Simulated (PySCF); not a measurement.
# C₄Cl₂N₄Ru (-4): ligand-field states, part 2 of 2

PySCF 2.14.0. Atoms count from 0. Earlier steps stand in the parts before.

## (5) Ligand-field states: state-averaged CASSCF (avg hs) in water

The job: settings as JSON, then the geometry in Å.

```
{"job": {"kind": "lf", "basis": {"metal": "x2c-TZVPall", "ligand": "x2c-SVPall"}, "nevpt": true, "solvent": "water", "avg": "hs"}, "charge": -4, "metal": "Ru", "open_shell": "d6"}
Ru     0.000000     0.000000     0.000000
Cl     0.000000    -0.000000     2.495724
Cl    -0.000000     0.000000    -2.495724
C      2.025041    -0.000000    -0.000000
N      3.203428    -0.000000    -0.000000
C     -2.025041     0.000000     0.000000
N     -3.203428     0.000000     0.000000
C      0.000000     2.025041     0.000000
N      0.000000     3.203428     0.000000
C     -0.000000    -2.025041    -0.000000
N     -0.000000    -3.203428    -0.000000
```

Method: state-averaged CASSCF of the metal d shell, SC-NEVPT2 on the averaged canonical orbitals, state-interaction spin-orbit coupling.

Log:

```text
basis functions 211, electrons 134, active (6e, 5o)
stage 1: DIIS on the effective Fock matrix, level shift 0.30
cycle   1  E = -5808.6680744873  dE = -5.809e+03  max|g| = 2.905e+00
cycle   2  E = -5814.2587303214  dE = -5.591e+00  max|g| = 1.871e+00
cycle   3  E = -5815.1691604786  dE = -9.104e-01  max|g| = 1.629e+00
cycle   4  E = -5818.0893512277  dE = -2.920e+00  max|g| = 3.602e-01
cycle   5  E = -5818.4611025568  dE = -3.718e-01  max|g| = 2.216e-01
cycle   6  E = -5818.5624829054  dE = -1.014e-01  max|g| = 1.786e-01
cycle   7  E = -5818.5985100421  dE = -3.603e-02  max|g| = 1.007e-01
cycle   8  E = -5818.6113530698  dE = -1.284e-02  max|g| = 1.221e-01
cycle   9  E = -5818.6159533930  dE = -4.600e-03  max|g| = 1.318e-01
cycle  10  E = -5818.6260534860  dE = -1.010e-02  max|g| = 1.761e-01
cycle  11  E = -5818.6782035833  dE = -5.215e-02  max|g| = 1.645e-01
cycle  12  E = -5818.7956278231  dE = -1.174e-01  max|g| = 1.983e-01
cycle  13  E = -5818.9545625817  dE = -1.589e-01  max|g| = 2.408e-01
cycle  14  E = -5819.0176034256  dE = -6.304e-02  max|g| = 1.443e-01
cycle  15  E = -5819.0365777268  dE = -1.897e-02  max|g| = 8.035e-02
stage 2: quasi-Newton rotations from the point of smallest gradient
cycle  17  E = -5819.0492977261  dE = -1.272e-02  max|g| = 8.987e-02
cycle  18  E = -5819.0584781346  dE = -9.180e-03  max|g| = 1.631e-02
cycle  19  E = -5819.0590427380  dE = -5.646e-04  max|g| = 6.821e-03
cycle  20  E = -5819.0591413108  dE = -9.857e-05  max|g| = 2.330e-03
cycle  21  E = -5819.0591546729  dE = -1.336e-05  max|g| = 5.946e-04
cycle  22  E = -5819.0591565683  dE = -1.895e-06  max|g| = 3.557e-04
cycle  23  E = -5819.0591573424  dE = -7.741e-07  max|g| = 1.929e-04
cycle  24  E = -5819.0591574847  dE = -1.423e-07  max|g| = 7.772e-05
cycle  25  E = -5819.0591575147  dE = -2.993e-08  max|g| = 2.416e-05
cycle  26  E = -5819.0591575174  dE = -2.738e-09  max|g| = 8.231e-06
converged average energy = -5819.0591575174

 mult deg   label        CASSCF/cm-1   NEVPT2/cm-1
   1   1   1A1g                0.0           0.0
   3   2   3Eg             13266.8       17388.5
   1   2   1Eg             20639.4       23959.1
   3   1   3B2g            21090.2       24596.2
   1   1   1B2g            29706.5       31471.8
   3   1   3A2g            33678.1       41007.3
   3   2   3Eg             38864.7       43157.6
   3   1   3A2g            38174.6       43920.8
   1   1   1A2g            43009.7       48075.3
   1   1   1B1g            42513.5       48949.4
   1   1   1B2g            43715.9       49458.4
   5   1   5B2g            38860.7       49603.7
   1   2   1Eg             47670.1       50261.7
   3   2   3Eg             46386.4       52176.4
   5   2   5Eg             43020.2       54285.4
   1   1   1A1g            49232.3       54720.5
   1   2   1Eg             55475.3       59683.6
   3   1   3B2g            54733.3       63013.2
   3   1   3B2g            57047.8       63788.0
   3   1   3A2g            56428.0       64663.8
   3   1   3A1g            56976.8       65013.9
   3   2   3Eg             57120.0       65670.1
   3   2   3Eg             59789.4       68133.1
   3   2   3Eg             61418.9       68710.2
   3   1   3B1g            60655.5       68945.4
   1   1   1B2g            63713.8       69816.8
   1   2   1Eg             64795.7       72048.5
   1   1   1A2g            65802.9       72094.9
   1   1   1A1g            67700.4       72327.1
   1   2   1Eg             70310.6       76129.1
   1   1   1B1g            69891.4       76169.1
   1   1   1A1g            74198.5       76879.2
   5   1   5A1g            63522.7       77763.1
   3   1   3B1g            71475.4       79055.6
   1   1   1B1g            79829.9       86091.9
   3   2   3Eg             77167.7       88244.5
   3   1   3A1g            77033.4       88847.0
   3   1   3A1g            82099.7       92865.1
   3   1   3B2g            82245.9       93274.7
   3   2   3Eg             86393.5       93305.7
   3   1   3B1g            85034.5       93900.9
   1   2   1Eg             85587.3       94861.8
   1   1   1B2g            86976.1       97166.7
   3   1   3A2g            92346.2       97393.0
   1   1   1B1g            90240.1       97455.8
   5   1   5B1g            84215.1       98739.9
   1   1   1A1g            93887.0       99218.1
   1   1   1A1g            91116.6       99484.4
   3   1   3A2g            91261.5       99914.6
   1   2   1Eg             94965.1      101178.6
   1   1   1B2g           100725.6      104011.5
   3   2   3Eg             96005.9      104861.8
   1   1   1A2g            97400.1      105064.8
   1   1   1B1g           102260.3      107431.9
   1   2   1Eg            104846.9      111531.2
   3   1   3B1g           100764.4      112297.2
   1   1   1A1g           105890.1      114093.6
   3   1   3B1g           104526.4      114590.3
   3   2   3Eg            104525.5      114729.2
   3   1   3A1g           103486.5      114735.9

spin-orbit levels / cm-1
      0.00  x1  1A1g 0.99
  16915.30  x1  3Eg 0.99
  16967.50  x1  3Eg 1.00
  17410.46  x2  3Eg 0.98
  18017.55  x1  3Eg 1.00
  18055.06  x1  3Eg 0.99
  23869.56  x2  1Eg 0.78 3B2g 0.20
  24775.92  x1  3B2g 0.99
  24975.87  x2  3B2g 0.79 1Eg 0.21
  31575.51  x1  1B2g 0.99
  41087.38  x1  3A2g 0.97
  41189.16  x2  3A2g 0.99
  42331.70  x1  3Eg 0.79 3A2g 0.17
  42544.71  x1  3Eg 0.96
  42886.51  x2  3Eg 0.75 3A2g 0.22
  43715.74  x1  3Eg 0.99
  43755.86  x1  3Eg 1.00
  44207.49  x2  3A2g 0.76 3Eg 0.23
  44297.36  x1  3A2g 0.81 3Eg 0.17
  48211.73  x1  1A2g 0.96
  49049.38  x1  1B1g 0.97
  49540.99  x1  1B2g 0.97
  49724.60  x1  5B2g 0.97
  49757.40  x2  5B2g 0.97
  49862.88  x1  5B2g 0.97
  49866.53  x1  5B2g 0.97
  50377.18  x2  1Eg 0.98
  51886.61  x1  3Eg 0.96
  52020.99  x1  3Eg 0.99
  52324.69  x2  3Eg 0.99
```

It took 37 s on 1 thread of Arm Neoverse V2, shared host; peak memory 1.1 GiB.

Warnings kept with the result: strongly covalent, metal-shell active space is small for this complex.

In short:

```
             quantity     value
spin-orbit constant ζ  921 cm⁻¹
```

Powder susceptibility:

```
T (K)  χT (cm³ K/mol)  μ(eff)
    2           0.000    0.04
    5           0.000    0.06
   10           0.001    0.08
   20           0.002    0.11
   30           0.002    0.14
   50           0.004    0.17
   75           0.006    0.21
  100           0.008    0.25
  150           0.011    0.30
  200           0.015    0.35
  250           0.019    0.39
  300           0.023    0.43
```

## (6) Summary of results

What follows sums up all 2 parts.

| quantity | value |
| --- | --- |
| point group | D4h |
| rotational constants (main isotopes) | 0.65, 0.62, 0.62 GHz |
| spin-orbit constant ζ (step 5, state-averaged CASSCF (avg hs) in water) | 921 cm⁻¹ |
| ground multiplicity, μ(eff) at 300 K (step 5, 6 donors at 2.03 to 2.50 Å) | 1, 0.43 μB |

In words: Over 5 steps the energy fell by 0.334 eV; of the close pairs, Ru0–Cl1 changed most, 2.319 to 2.496 Å. Steps 3, 4 are set aside: its active space failed the test for the metal's shell. In step 5, χT goes from 0.00 at 2 K to 0.02 cm³ K/mol at 300 K: the ground level is non-magnetic, and only a small temperature-independent term remains. The bonding is strongly covalent, and an active space of the metal's shell alone is small for it, so these values are rough.
